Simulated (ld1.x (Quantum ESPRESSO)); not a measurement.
**Pseudopotential generation for Hg: TM, PBEsol**

Do these settings give a usable potential? It is generated, then checked for transferability, scattering, ghosts and hardness.

The numbers are computed with ld1.x (Quantum ESPRESSO) 7.5 (PBEsol, scalar-relativistic, spin-unpolarised reference atom).

### 1 The design

Typed settings, in words:

```json
{
 "element": "mercury (Hg, Z = 80)",
 "type": "norm-conserving Troullier–Martins (Kleinman–Bylander form)",
 "frozen core": "[Xe]",
 "valence charge": "26",
 "reference configuration": "4f14 5d10 6s2 6p0",
 "partial waves": "6s (bound): rc 2.25 bohr; 5d (bound): rc 1.40 bohr; 4f (bound): rc 0.95 bohr; 6p (bound, empty): rc 2.85 bohr",
 "local potential": "the p channel",
 "core correction": "Bessel-smoothed model core inside 0.45 bohr"
}
```

An earlier all-electron run gives the scale for the radii.

All-electron outer shells of the reference configuration (PBEsol, scalar-relativistic, ld1.x):

| shell | level (eV) | outermost node (bohr) | outermost maximum (bohr) |
| --- | --- | --- | --- |
| 5s | -118.25 | 0.47 | 0.82 |
| 4f | -95.96 | – | 0.37 |
| 5p | -66.53 | 0.51 | 0.93 |
| 5d | -9.88 | 0.55 | 1.17 |
| 6s | -6.87 | 1.08 | 2.21 |
| 6p | -0.99 | 1.28 | 3.26 |

### 2 Generation

Hg.in reads:

```
 &input
   title='Hg', zed=80., rel=1, dft='PBESOL', iswitch=3,
   config='[Xe] 4f14 5d10 6s2 6p0',
   nld=4, rlderiv=3.10, eminld=-9.0, emaxld=5.0, deld=0.04
 /
 &inputp
   pseudotype=2, tm=.true., lloc=1,
   nlcc=.true., new_core_ps=.true., rcore=0.45,
   file_pseudopw='Hg.UPF', file_wfcaegen='ae.wfc', file_wfcncgen='nc.wfc', file_beta='beta', file_chi='chi'
 /
4
6S  1  0   2.00   0.00  2.25  2.25  0.0
5D  3  2  10.00   0.00  1.40  1.40  0.0
4F  4  3  14.00   0.00  0.95  0.95  0.0
6P  2  1   0.00   0.00  2.85  2.85  0.0
 &test
   configts(1)='4f14 5d10 6s2 6p0'
 /
```

The run is started by

```bash
$ ld1.x < Hg.in > Hg.out
```

The output, Hg.out (without the banner and most projector matrices):

```text
     Program LD1 v.7.5
     --------------------------- All-electron run ----------------------------

     Hg
     scalar relativistic calculation

     atomic number is 80.00
     dft =PBESOL   lsd =0 sic =0 latt =0  beta=0.20 tr2=1.0E-14
     Exchange-correlation= PBESOL
                           (   1   4  10   8   0   0   0)
     mesh =1279 r(mesh) =  98.78773 a.u. xmin = -7.00 dx = 0.01250
     1 Ry =  13.60569312 eV, c = 137.03599908

     n l     nl                  e(Ry)          e(Ha)          e(eV)
     1 0     1S 1( 2.00)     -6112.0823     -3056.0411    -83159.1160
     2 0     2S 1( 2.00)     -1083.2697      -541.6348    -14738.6350
     2 1     2P 1( 6.00)      -934.0838      -467.0419    -12708.8578
     3 0     3S 1( 2.00)      -257.0488      -128.5244     -3497.3267
     3 1     3P 1( 6.00)      -213.9582      -106.9791     -2911.0493
     4 0     4S 1( 2.00)       -56.4916       -28.2458      -768.6071
     4 1     4P 1( 6.00)       -42.3662       -21.1831      -576.4209
     3 2     3D 1(10.00)      -168.6479       -84.3239     -2294.5714
     5 0     5S 1( 2.00)        -8.6910        -4.3455      -118.2468
     5 1     5P 1( 6.00)        -4.8900        -2.4450       -66.5325
     4 2     4D 1(10.00)       -25.6211       -12.8105      -348.5925
     4 3     4F 1(14.00)        -7.0528        -3.5264       -95.9583
     5 2     5D 1(10.00)        -0.7261        -0.3631        -9.8792
     6 0     6S 1( 2.00)        -0.5046        -0.2523        -6.8660
     6 1     6P 1( 0.00)        -0.0728        -0.0364        -0.9906

     final scf error:  3.7E-15 reached in  35 iterations

     Etot =  -39234.697966 Ry,  -19617.348983 Ha, -533815.260292 eV

     Ekin =   44053.370571 Ry,   22026.685286 Ha,  599376.641028 eV
     Encl =  -97767.839359 Ry,  -48883.919680 Ha,-1330199.219623 eV
     Eh   =   15209.693376 Ry,    7604.846688 Ha,  206938.420565 eV
     Exc  =    -729.922553 Ry,    -364.961277 Ha,   -9931.102262 eV

     normalization and overlap integrals

     s(1S/1S) =  1.000000  <r> =   0.0166  <r2> =    0.0004  r(max) =   0.0102
     s(2S/2S) =  1.000000  <r> =   0.0699  <r2> =    0.0058  r(max) =   0.0589
     s(2P/2P) =  1.000000  <r> =   0.0633  <r2> =    0.0049  r(max) =   0.0488
     s(3S/3S) =  1.000000  <r> =   0.1807  <r2> =    0.0373  r(max) =   0.1662
     s(3P/3P) =  1.000000  <r> =   0.1822  <r2> =    0.0385  r(max) =   0.1662
     s(4S/4S) =  1.000000  <r> =   0.3993  <r2> =    0.1799  r(max) =   0.3746
     s(4P/4P) =  1.000000  <r> =   0.4256  <r2> =    0.2058  r(max) =   0.3938
     s(3D/3D) =  1.000000  <r> =   0.1651  <r2> =    0.0319  r(max) =   0.1361
     s(5S/5S) =  1.000000  <r> =   0.9010  <r2> =    0.9108  r(max) =   0.8232
     s(5P/5P) =  1.000000  <r> =   1.0394  <r2> =    1.2220  r(max) =   0.9328
     s(4D/4D) =  1.000000  <r> =   0.4490  <r2> =    0.2329  r(max) =   0.4037
     s(4F/4F) =  1.000000  <r> =   0.4826  <r2> =    0.2811  r(max) =   0.3653
     s(5D/5D) =  1.000000  <r> =   1.5000  <r2> =    2.6897  r(max) =   1.1682
     s(6S/6S) =  1.000000  <r> =   2.6813  <r2> =    8.2718  r(max) =   2.2100
     s(6P/6P) =  1.000000  <r> =   4.5556  <r2> =   25.2674  r(max) =   3.2559

     ------------------------ End of All-electron run ------------------------

     --------------------- Generating NC pseudopotential ---------------------

      Generating local pot.: lloc=1, matching radius rcloc =   2.8500

      Computing core charge for nlcc:

       r > 0.45 : true rho core
      Core charge pseudized with two Bessel functions
      Integrated core pseudo-charge :  34.01

      Wfc   6S  rcut= 2.266  Using Troullier-Martins method

      Wfc   5D  rcut= 1.409  Using Troullier-Martins method

      Wfc   4F  rcut= 0.945  Using Troullier-Martins method

       Warning: n=4, l=3 expected 0 nodes, found 1
       Setting wfc to zero for this iteration
       (This warning will only be printed once per wavefunction)

     ------------------- End of pseudopotential generation -------------------

     [... the all-electron block is printed once more ...]


     Computing logarithmic derivative in   3.11660
     Computing logarithmic derivative in   3.11660
     Computing the partial wave expansion
     R is outside the sphere for l=    0 j= 0.00
       no projector for channel:   1
     R is outside the sphere for l=    2 j= 0.00
     R is outside the sphere for l=    3 j= 0.00

     ---------------------- Testing the pseudopotential ----------------------

     Hg
     scalar relativistic calculation

     atomic number is 80.00   valence charge is 26.00
     dft =PBESOL   lsd =0 sic =0 latt =0  beta=0.20 tr2=1.0E-14
     mesh =1279 r(mesh) =  98.78773 xmin = -7.00 dx = 0.01250

     n l     nl             e AE (Ry)        e PS (Ry)    De AE-PS (Ry)
     4 3     4F   1(14.00)       -7.05281       -7.05285        0.00004
     3 2     5D   1(10.00)       -0.72611       -0.72611        0.00000
     1 0     6S   1( 2.00)       -0.50464       -0.50464        0.00000
     2 1     6P   1( 0.00)       -0.07281       -0.07281        0.00000

     eps = 4.7E-16  iter =  6

     Etot =  -39234.697966 Ry,  -19617.348983 Ha, -533815.260292 eV
     Etotps =  -905.276213 Ry,    -452.638107 Ha,  -12316.910349 eV

     Ekin =    1099.885364 Ry,     549.942682 Ha,   14964.702734 eV
     Encl =   -1202.350879 Ry,    -601.175440 Ha,  -16358.817091 eV
     Ehrt =     658.102054 Ry,     329.051027 Ha,    8953.934585 eV
     Ecxc =    -242.469588 Ry,    -121.234794 Ha,   -3298.966801 eV
     (Ecc =    -148.511248 Ry,     -74.255624 Ha,   -2020.598469 eV)
     Epseu=   -1218.443164 Ry,    -609.221582 Ha,  -16577.763777 eV

     ---------------------- End of pseudopotential test ----------------------
```

It took 2 s on 1 thread of Neoverse-V1, shared host. (Generation and the later configuration tests together.)

Partial waves on a coarse radial grid (AE all-electron, PS pseudo):

| r (bohr) | 6p AE | 6p PS | 5d AE | 5d PS |
| --- | --- | --- | --- | --- |
| 0.143 | -0.0767 | 0.0015 | 0.2145 | 0.0081 |
| 0.285 | 0.0990 | 0.0060 | -0.3781 | 0.0597 |
| 0.428 | 0.0649 | 0.0137 | -0.3329 | 0.1798 |
| 0.570 | -0.0760 | 0.0246 | 0.0695 | 0.3595 |
| 0.713 | -0.1690 | 0.0392 | 0.4607 | 0.5642 |
| 0.855 | -0.1856 | 0.0577 | 0.7216 | 0.7419 |
| 0.998 | -0.1462 | 0.0805 | 0.8577 | 0.8575 |
| 1.140 | -0.0769 | 0.1077 | 0.9008 | 0.9001 |
| 1.283 | 0.0043 | 0.1395 | 0.8855 | 0.8855 |
| 1.425 | 0.0849 | 0.1753 | 0.8375 | 0.8375 |
| 1.568 | 0.1603 | 0.2147 | 0.7727 | 0.7727 |
| 1.710 | 0.2267 | 0.2559 | 0.7024 | 0.7024 |
| 1.853 | 0.2844 | 0.2977 | 0.6316 | 0.6316 |
| 1.995 | 0.3327 | 0.3376 | 0.5645 | 0.5645 |
| 2.138 | 0.3731 | 0.3743 | 0.5018 | 0.5018 |
| 2.280 | 0.4058 | 0.4058 | 0.4451 | 0.4451 |
| 2.423 | 0.4320 | 0.4320 | 0.3935 | 0.3935 |
| 2.565 | 0.4524 | 0.4524 | 0.3477 | 0.3477 |
| 2.708 | 0.4678 | 0.4678 | 0.3066 | 0.3066 |
| 2.850 | 0.4787 | 0.4787 | 0.2704 | 0.2704 |
| 2.992 | 0.4859 | 0.4859 | 0.2384 | 0.2384 |
| 3.135 | 0.4899 | 0.4899 | 0.2098 | 0.2098 |
| 3.278 | 0.4911 | 0.4911 | 0.1846 | 0.1846 |
| 3.420 | 0.4900 | 0.4900 | 0.1625 | 0.1625 |
| 3.563 | 0.4868 | 0.4868 | 0.1429 | 0.1429 |
| 3.705 | 0.4820 | 0.4820 | 0.1258 | 0.1258 |

[end of part 1 of 2]
